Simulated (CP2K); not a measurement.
# C3H7B (SMILES BC1CC1): IPEA1-xTB, part 2 of 2

CP2K 2026.2. Earlier steps stand in the parts before.

### 3 The doublet cation, same level

molecule.pdb reads:

```
HETATM    1 B    MOL A   1      -1.120   1.140  -0.374  1.00  0.00           B
HETATM    2 C    MOL A   1       0.181   0.538   0.177  1.00  0.00           C
HETATM    3 C    MOL A   1       0.175  -0.862   0.781  1.00  0.00           C
HETATM    4 C    MOL A   1       0.828  -0.650  -0.527  1.00  0.00           C
HETATM    5 H    MOL A   1      -1.914   0.446  -0.880  1.00  0.00           H
HETATM    6 H    MOL A   1      -1.325   2.288  -0.287  1.00  0.00           H
HETATM    7 H    MOL A   1       0.901   1.202   0.643  1.00  0.00           H
HETATM    8 H    MOL A   1      -0.765  -1.391   0.808  1.00  0.00           H
HETATM    9 H    MOL A   1       0.792  -1.021   1.653  1.00  0.00           H
HETATM   10 H    MOL A   1       1.906  -0.660  -0.582  1.00  0.00           H
HETATM   11 H    MOL A   1       0.342  -1.031  -1.412  1.00  0.00           H
END
```

gas.inp reads:

```
&GLOBAL
  PROJECT_NAME gas
  RUN_TYPE ENERGY_FORCE
  PRINT_LEVEL MEDIUM
&END GLOBAL

&FORCE_EVAL
  METHOD Quickstep
  &DFT
    CHARGE 1
    MULTIPLICITY 2
    UKS T
    # Quickstep
    &QS
      METHOD XTB
      EPS_DEFAULT 1.0E-10
      &XTB
        GFN_TYPE TBLITE
        &TBLITE
          METHOD IPEA1
        &END TBLITE
        CHECK_ATOMIC_CHARGES F
      &END XTB
    &END QS
    &POISSON
      PERIODIC NONE
      POISSON_SOLVER ANALYTIC
    &END POISSON
    &SCF
      SCF_GUESS ATOMIC
      EPS_SCF 1.0E-07
      MAX_SCF 150
      ADDED_MOS 8
      &DIAGONALIZATION
        ALGORITHM STANDARD
      &END DIAGONALIZATION
      &MIXING
        METHOD DIRECT_P_MIXING
        ALPHA 0.4
      &END MIXING
      &SMEAR ON
        METHOD FERMI_DIRAC
        ELECTRONIC_TEMPERATURE [K] 300
      &END SMEAR
    &END SCF
    # extra output
    &PRINT
      &MOMENTS
        PERIODIC F
        REFERENCE COM
        MAX_MOMENT 1
      &END MOMENTS
      &MO ON
        ENERGIES T
        OCCUPATION_NUMBERS T
        NDIGITS 6
        &EACH
          QS_SCF 0
        &END EACH
        ADD_LAST NUMERIC
      &END MO
      &HIRSHFELD OFF
      &END HIRSHFELD
    &END PRINT
  &END DFT
  # structure
  &SUBSYS
    # box in angstrom
    &CELL
      ABC 19.8 19.7 19.1
      PERIODIC NONE
    &END CELL
    &TOPOLOGY
      COORD_FILE_NAME molecule.pdb
      COORD_FILE_FORMAT PDB
      CONN_FILE_FORMAT OFF
      &CENTER_COORDINATES
      &END CENTER_COORDINATES
    &END TOPOLOGY
  &END SUBSYS
  # extra output
  &PRINT
    &FORCES ON
    &END FORCES
  &END PRINT
&END FORCE_EVAL
```

Launch:

```sh
$ OMP_NUM_THREADS=1 cp2k.psmp -i gas.inp > gas.out 2>&1
```

Log:

```text
CP2K| version string:                                       CP2K version 2026.2
 CP2K| Input file name                                                   gas.inp

 GLOBAL| Basis set file name                                           BASIS_SET
 GLOBAL| Potential file name                                           POTENTIAL
 GLOBAL| Coordinate file name                                       molecule.pdb
 GLOBAL| Method name                                                        CP2K
 GLOBAL| Project name                                                        gas
 GLOBAL| Run type                                                   ENERGY_FORCE
 GLOBAL| FFT library                                                       FFTW3
 GLOBAL| Diagonalization library                                       ScaLAPACK
 GLOBAL| Global print level                                               MEDIUM
 GLOBAL| Total number of message passing processes                             1
 GLOBAL| Number of threads for this process                                    1
 GLOBAL| CPU model name                          AMD EPYC 7R43 64-Core Processor

 CELL| Volume [angstrom^3]:                                          7450.146000
 CELL| Vector a [angstrom]:      19.800     0.000     0.000   |a| =    19.800000
 CELL| Vector b [angstrom]:       0.000    19.700     0.000   |b| =    19.700000
 CELL| Vector c [angstrom]:       0.000     0.000    19.100   |c| =    19.100000
 CELL| Angle (b,c), alpha [degree]:                                    90.000000
 CELL| Angle (a,c), beta  [degree]:                                    90.000000
 CELL| Angle (a,b), gamma [degree]:                                    90.000000
 CELL| Numerically orthorhombic:                                             YES
 CELL| Periodicity                                                          NONE

                  #####   #####        #     #   #     #       #
                 #     # #     #      #    ##### #     #   # #####  ####
                 #     # #           #       #   ###   #       #   #    #
                 #     #  #####     #        #   #  #  #   #   #   ######
                 #   # #       #   #         #   #   # #   #   #   #
                 #    #  #     #  #          #   #  #  # # #   #    #   #
                  #### #  #####  #           #   ###   ##  #   #     ###

                                   IPEA1-xTB
                                 Version 0.0

 xTB| Parameter file                                             xTB1_parameters
 xTB| Basis expansion STO-NG                                                   6
 xTB| Basis expansion STO-NG for Hydrogen                                      4
 xTB| Repulsive pair potential accuracy                               0.1000E-09
 xTB| Repulsive enhancement factor                                      0.000000
 xTB| Halogen interaction potential                                            T
 xTB| Halogen interaction potential cutoff radius                         20.000
 xTB| Nonbonded interactions                                                   F
 xTB| vdW potential type:                                              DFTD3(BJ)
 xTB| D3 Dispersion: Parameter                                         dftd3.dat
 xTB| Huckel constants ks kp kd                        1.850     2.250     2.000
 xTB| Huckel constants ksp k2sh                                  2.080     2.850
 xTB| Mataga-Nishimoto exponent                                            2.000
 xTB| Repulsion potential exponent                                         1.500
 xTB| Coordination number scaling kcn(s) kcn(p) kc     0.006    -0.003    -0.005
 xTB| Electronegativity scaling                                           -0.007
 xTB| Halogen potential scaling kxr kx2                          1.300     0.440
 xTB| SCC mixer:                                                       AUTO
 xTB| tblite accuracy:                                                 1.000E+00
 xTB| tblite SCC mixer damping:                                            0.400
 xTB| tblite SCC mixer iterations:                                           250
 xTB| tblite SCC mixer memory:                                               250
 xTB| tblite SCC mixer solver:                                         GVD
 xTB| tblite SCC mixer omega0:                                         1.000E-02
 xTB| tblite SCC mixer min weight:                                     1.000E+00
 xTB| tblite SCC mixer max weight:                                     1.000E+05
 xTB| tblite SCC mixer weight factor:                                  1.000E-02

 ATOMIC KIND INFORMATION

  1. Atomic kind: B                                     Number of atoms:       1

     Orbital Basis Set                                                 B _STO-9G

       Number of orbital shell sets:                                           3
       Number of orbital shells:                                               3
       Number of primitive Cartesian functions:                               21
       Number of Cartesian basis functions:                                    5
       Number of spherical basis functions:                                    5
       Norm type:                                                              3

     AE Potential information for                                          Boron
       Gaussian exponent of the core charge distribution:               2.974420
       Electronic configuration (s p d ...):                       2   1   0   0

  2. Atomic kind: C                                     Number of atoms:       3

[... 107 lines left out ...]
  Step     Update method      Time    Convergence         Total energy    Change
[... 20 lines left out ...]
  *** SCF run converged in    18 steps ***

  Core Hamiltonian energy:                                    -12.53182642718878
  Repulsive potential energy:                                   0.26504770291457
  Electrostatic energy:                                         0.10783130246119
  Self-consistent dispersion energy:                            0.00000000000000
  Non-self consistent dispersion energy:                       -0.00289300901543
  Correction for halogen bonding:                               0.00000000000000
  Electronic entropic energy:                                  -0.00004709782470
  Fermi energy:                                                -0.66817362359230

  Total energy:                                               -12.16494878472680
  Total energy (extrapolated to T->0):                        -12.16492523581445

 MULLIKEN POPULATION ANALYSIS

 # Atom  Element  Kind  Atomic population (alpha,beta)   Net charge  Spin moment
      1   B          1           1.542354     1.418595     0.039050     0.123759
      2   C          2           2.045385     1.949264     0.005351     0.096120
      3   C          2           2.116094     1.827866     0.056040     0.288228
[... 7 lines of this table left out ...]
     11   H          3           0.432875     0.442255     0.124870    -0.009380
 # Total charge and spin        10.997541    10.002459     1.000000

 TB_DIPOLE| Dipole type                                             non-periodic
 TB_DIPOLE| Ref. Point [Bohr]      18.78768171      17.78231076      17.85689247
 TB_DIPOLE| Moment [a.u.]           0.17598769      -0.14613511       0.06417912
 TB_DIPOLE| Moment [Debye]          0.44731604      -0.37143838       0.16312704
 TB_DIPOLE| Derivative [a.u.]       0.00000000       0.00000000       0.00000000

 MO| ALPHA EIGENVALUES AND OCCUPATION NUMBERS
 MO|
 MO|  Index      Eigenvalue [a.u.]        Eigenvalue [eV]             Occupation
 MO|      1              -1.089418             -29.644560               1.000000
 MO|      2              -0.931551             -25.348792               1.000000
 MO|      3              -0.916686             -24.944281               1.000000
[... 30 lines of this table left out ...]
 MO|     34              45.087845            1226.902646               0.000000
 MO| Sum:                                                              10.997541
 MO| E(Fermi):           -0.668174 a.u.        -18.181929 eV

 MO| BETA EIGENVALUES AND OCCUPATION NUMBERS
 MO|
 MO|  Index      Eigenvalue [a.u.]        Eigenvalue [eV]             Occupation
 MO|      1              -1.079337             -29.370247               1.000000
 MO|      2              -0.924464             -25.155950               1.000000
 MO|      3              -0.908359             -24.717700               1.000000
[... 14 lines of this table left out ...]
 MO|     18              -0.067394              -1.833886               0.000000
 MO| Sum:                                                              10.002459
 MO| E(Fermi):           -0.668174 a.u.        -18.181929 eV

 ENERGY| Total FORCE_EVAL ( QS ) energy [hartree]            -12.164948784726800

 FORCES| Atomic forces [hartree/bohr]
 FORCES|   Atom     x               y               z               |f|
 FORCES|      1  2.14325850E-02 -3.24438042E-02  5.62354811E-03   3.92884261E-02
 FORCES|      2 -1.10075423E-02  1.70747546E-02 -2.68518481E-03   2.04920338E-02
 FORCES|      3 -2.58887415E-02  2.84011440E-03  4.31638528E-02   5.04124129E-02
[... 8 lines of this table left out ...]
 FORCES| Sum    -2.81892565E-16  1.30104261E-17 -5.41931680E-16
 FORCES| Total atomic force                                       6.11001338E-16

 MEMORY| Estimated peak process memory [MiB]                                 193

 -------------------------------------------------------------------------------
 ----                             MULTIGRID INFO                            ----
 -------------------------------------------------------------------------------
 total grid count     :          2862              cutoff [a.u.]            1.00

 -------------------------------------------------------------------------------
 -                                                                             -
 -                                T I M I N G                                  -
 -                                                                             -
 -------------------------------------------------------------------------------
 SUBROUTINE                       CALLS  ASD         SELF TIME        TOTAL TIME
                                MAXIMUM       AVERAGE  MAXIMUM  AVERAGE  MAXIMUM
 CP2K                                 1  1.0    0.005    0.005    0.114    0.114
 qs_forces                            1  2.0    0.000    0.000    0.096    0.096
 qs_energies                          1  3.0    0.000    0.000    0.088    0.088
 scf_env_do_scf                       1  4.0    0.000    0.000    0.080    0.080
 scf_env_do_scf_inner_loop           18  5.0    0.002    0.002    0.079    0.079
 qs_scf_new_mos                      18  6.0    0.000    0.000    0.071    0.071
 cp_dbcsr_plus_fm_fm_t               40  7.9    0.000    0.000    0.038    0.038
 calculate_dm_sparse                 38  7.0    0.000    0.000    0.036    0.036
 dbcsr_multiply_generic              40  8.9    0.001    0.001    0.029    0.029
 make_m2s                            80  9.9    0.001    0.001    0.016    0.016
 copy_dbcsr_to_fm                    72  7.4    0.001    0.001    0.016    0.016
 dbcsr_complete_redistribute        151  9.2    0.007    0.007    0.014    0.014
 eigensolver                         37  7.0    0.002    0.002    0.014    0.014
 qs_diis_b_step                      17  7.0    0.000    0.000    0.013    0.013
 qs_init_subsys                       1  2.0    0.003    0.003    0.011    0.011
 -------------------------------------------------------------------------------

 -------------------------------------------------------------------------------
```

Wall time 1.3 s (1 thread of AMD EPYC 7R43 (Zen 3), shared host); peak memory 0.18 GiB.

### 4 What came out

This closing draws on all 2 parts.

Level: IPEA1-xTB.

| quantity | value |
| --- | --- |
| singlet C3H7B: total energy | -12.73242 Eh |
| singlet C3H7B: dipole moment (from atomic charges alone) | 1.98 D |
| singlet C3H7B: HOMO energy | -12.78 eV |
| singlet C3H7B: LUMO energy | -7.32 eV |
| singlet C3H7B: HOMO–LUMO gap | 5.46 eV |
| singlet C3H7B: largest force on an atom | 1.181 eV/Å |
| doublet cation: total energy | -12.16495 Eh |
| doublet cation: HOMO energy (highest over α and β) | -18.34 eV |
| doublet cation: LUMO energy (lowest over α and β) | -18.04 eV |
| doublet cation: largest force on an atom | 2.592 eV/Å |
| vertical ionisation energy (to the doublet cation) | 15.442 eV |

In words: The vertical ionisation energy comes to 15.44 eV (356 kcal/mol). The largest force (singlet C3H7B) is 1.18 eV/Å: the shape isn't a stationary point for this species at this level. No empirical shift is applied, and without it xTB methods put this difference several eV too high. The dipole (singlet C3H7B) comes from point charges on the atoms alone, without atomic dipoles, so it is partial.
